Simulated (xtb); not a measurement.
**GFN0-xTB run of C3H7FSeSi (SMILES F/C=C/C[Se][SiH3])**

Aim: the vertical singlet–triplet gap of C3H7FSeSi at GFN0-xTB, from 2 runs. 

Program for the calculation: xtb 6.7.1.

17 further runs of the same task are left out: 17 set aside as unsound or not needed.

## (1) The system as given

C3H7FSeSi: 13 atoms, total charge 0, spin state singlet. SMILES: `F/C=C/C[Se][SiH3]`. The shape comes from GFN2-xTB, which is rough for such elements, and wasn't checked as a minimum. This is one conformer, not always the lowest.

Bond lengths: F1–C2 1.341 Å, C2–C3 1.322 Å, C3–C4 1.477 Å, C4–Se5 2.006 Å, Se5–Si6 2.278 Å, C2–H7 1.081 Å, C3–H8 1.081 Å, C4–H9 1.090 Å, C4–H10 1.090 Å, Si6–H11 1.462 Å, Si6–H12 1.462 Å, Si6–H13 1.454 Å. Some angles: F1–C2–C3 121.8°, C2–C3–C4 122.8°, C3–C4–Se5 110.4°, C4–Se5–Si6 96.8°, F1–C2–H7 112.1°, C3–C2–H7 126.1°, C2–C3–H8 119.7°, C4–C3–H8 117.5°, C3–C4–H9 111.9°, C3–C4–H10 111.5°.

## (2) Energy and forces at GFN0-xTB

mol.coord

```
$coord
     -1.701150354649     -7.156903060011     -0.852606632909  f
     -1.581058259429     -4.753039148659     -0.060924770258  c
      0.484941518101     -3.376732714833     -0.335350798076  c
      0.655111355624     -0.722706859102      0.511359889324  c
      0.460639640139      1.627110885087     -2.457796694950  se
      0.353624449701      5.292990594248     -0.203164455659  si
     -3.321873965435     -4.146758316095      0.818799432539  h
      2.114792506069     -4.173535735281     -1.273146284683  h
     -0.902589888905     -0.214616195974      1.759353919288  h
      2.463900510332     -0.332856359592      1.417275696208  h
     -1.719272828185      5.106247858613      1.614128466610  h
      2.746131107045      5.595063315269      1.144399243812  h
     -0.053195790408      7.255773530852     -2.082327011248  h
$end
```

Run with:

```bash
xtb mol.coord --grad -u 0 --gfn 0 > run.log
```

The log of the run:

```text
* xtb version 6.7.1
[...]
          :  # basis functions                  50          :
[...]
          :  # electrons                        36          :
[...]
 Zeroth order Hamiltonian       ...        0 min,  0.000 sec ( 10.623%)
[...]
         ::                     SUMMARY                     ::
         :::::::::::::::::::::::::::::::::::::::::::::::::::::
         :: total energy             -19.174736733775 Eh    ::
         :: gradient norm              0.027357368032 Eh/a0 ::
         :: HOMO-LUMO gap              3.638896203561 eV    ::
         ::.................................................::
         :: H0 energy                -19.291489889394 Eh    ::
         :: repulsion energy           0.207869993319 Eh    ::
         :: electrostat energy        -0.074402713065 Eh    ::
         :: -> Gsolv                   0.000000000000 Eh    ::
         ::    -> Gsasa                0.000000000000 Eh    ::
         ::    -> Gshift               0.000000000000 Eh    ::
         :: dispersion energy         -0.003815563920 Eh    ::
         :: short-range corr.         -0.012898560716 Eh    ::
         :: add. restraining           0.000000000000 Eh    ::
         :: total charge              -0.000000000000 e     ::
         :::::::::::::::::::::::::::::::::::::::::::::::::::::
[...]
        18        2.0000           -0.4066719             -11.0661 (HOMO)
        19                         -0.2729449              -7.4272 (LUMO)
[...]
     #   Z          covCN         q      C6AA      α(0)
     1   9 f        0.787    -0.225    11.548     3.914
     2   6 c        2.698     0.124    26.691     8.428
     3   6 c        2.925    -0.185    34.621     9.619
     4   6 c        3.792    -0.033    23.697     7.017
     5  34 se       1.870    -0.312   238.091    26.960
     6  14 si       3.632     0.497   137.915    21.742
     7   1 h        0.926     0.076     2.021     2.223
     8   1 h        0.926     0.155     1.355     1.821
     9   1 h        0.925     0.072     2.061     2.245
    10   1 h        0.925     0.078     2.003     2.213
    11   1 h        0.919    -0.086     5.100     3.532
    12   1 h        0.919    -0.085     5.072     3.522
    13   1 h        0.921    -0.076     4.778     3.418
[...]
     #   Z sym  total        # sym  WBO       # sym  WBO       # sym  WBO
 ---------------------------------------------------------------------------
     1   9 f    1.126 --     2 c    0.974
     2   6 c    3.866 --     3 c    1.859     1 f    0.974     7 h    0.964
     3   6 c    3.979 --     2 c    1.859     4 c    1.053     8 h    0.967
     4   6 c    3.973 --     3 c    1.053     9 h    0.966    10 h    0.965
                             5 se   0.929
     5  34 se   2.069 --     6 si   1.002     4 c    0.929
     6  14 si   3.714 --     5 se   1.002    12 h    0.888    11 h    0.887
                            13 h    0.886
     7   1 h    1.005 --     2 c    0.964
     8   1 h    0.986 --     3 c    0.967
     9   1 h    0.977 --     4 c    0.966
    10   1 h    0.987 --     4 c    0.965
    11   1 h    0.910 --     6 si   0.887
[...]
          | TOTAL ENERGY              -19.174736733775 Eh   |
          | GRADIENT NORM               0.027357368032 Eh/α |
          | HOMO-LUMO GAP               3.638896203561 eV   |
           -------------------------------------------------
[...]
```

Standard error:

```text
normal termination of xtb
```

It took 0.03 s on 1 thread of Intel Xeon 6975P-C (Granite Rapids), shared host.

## (3) The triplet at the same level

input.inp

```
$chrg 0
$spin 2
$end
```

struc.xyz

```xyz
13

F     -0.900210    -3.787270    -0.451180
C     -0.836660    -2.515200    -0.032240
C      0.256620    -1.786890    -0.177460
C      0.346670    -0.382440     0.270600
Se     0.243760     0.861030    -1.300610
Si     0.187130     2.800930    -0.107510
H     -1.757860    -2.194370     0.433290
H      1.119100    -2.208540    -0.673720
H     -0.477630    -0.113570     0.931010
H      1.303840    -0.176140     0.749990
H     -0.909800     2.702110     0.854160
H      1.453190     2.960780     0.605590
H     -0.028150     3.839590    -1.101920
```

Run with:

```bash
xtb struc.xyz --grad --json --gfn0 -I input.inp > run.log
```

The log of the run, shortened:

```text
* xtb version 6.7.1
[...]
[WARNING] Please study the warnings concerning your input carefully
-1- prog_main_parseArguments: The use of '--gfn0' is discouraged, please use '--gfn 0' next time
########################################################################
[...]
          :  # basis functions                  50          :
[...]
          :  # electrons                        36          :
[...]
 Zeroth order Hamiltonian       ...        0 min,  0.000 sec (  9.984%)
[...]
         ::                     SUMMARY                     ::
         :::::::::::::::::::::::::::::::::::::::::::::::::::::
         :: total energy             -19.041220178103 Eh    ::
         :: gradient norm              0.109400943497 Eh/a0 ::
         :: HOMO-LUMO gap              0.641609512831 eV    ::
         ::.................................................::
         :: H0 energy                -19.157973333727 Eh    ::
         :: repulsion energy           0.207869993325 Eh    ::
         :: electrostat energy        -0.074402713065 Eh    ::
         :: -> Gsolv                   0.000000000000 Eh    ::
         ::    -> Gsasa                0.000000000000 Eh    ::
         ::    -> Gshift               0.000000000000 Eh    ::
         :: dispersion energy         -0.003815563920 Eh    ::
         :: short-range corr.         -0.012898560716 Eh    ::
         :: add. restraining           0.000000000000 Eh    ::
         :: total charge              -0.000000000000 e     ::
         :::::::::::::::::::::::::::::::::::::::::::::::::::::
[...]
        19        1.0000           -0.2729449              -7.4272 (HOMO)
        20        0.0000           -0.2493662              -6.7856 (LUMO)
[...]
          | TOTAL ENERGY              -19.041220178103 Eh   |
          | GRADIENT NORM               0.109400943497 Eh/α |
          | HOMO-LUMO GAP               0.641609512831 eV   |
           -------------------------------------------------
[...]
```

Standard error:

```text
normal termination of xtb
```

Wall time 0.03 s (1 thread of Intel Xeon 6975P-C (Granite Rapids), shared host).

## (4) Results

Level: GFN0-xTB.

| quantity | value |
| --- | --- |
| singlet: total energy | -19.17474 Eh |
| singlet: dipole moment | 3.72 D |
| singlet: HOMO energy | -11.07 eV |
| singlet: LUMO energy | -7.43 eV |
| singlet: HOMO–LUMO gap | 3.64 eV |
| singlet: dispersion energy | -10.02 kJ/mol |
| singlet: largest force on an atom | 0.972 eV/Å |
| singlet: mean polarisability (D4 model) | 96.7 bohr³ |
| triplet: total energy | -19.04122 Eh |
| triplet: dipole moment | 4.60 D |
| triplet: HOMO energy (partly filled) | -7.43 eV |
| triplet: LUMO energy | -6.79 eV |
| triplet: dispersion energy | -10.02 kJ/mol |
| triplet: largest force on an atom | 3.456 eV/Å |
| triplet: mean polarisability (D4 model) | 96.7 bohr³ |
| vertical energy of the triplet above the singlet | 3.633 eV |

**Reading.** The method runs without spin polarisation, so open shells lack the exchange term that lowers high spin: such gaps come out too high and can have the wrong sign. The largest force (singlet) is 0.97 eV/Å: the shape isn't a stationary point for this species at this level. At this shape the triplet lies 3.63 eV (84 kcal/mol) above the singlet.
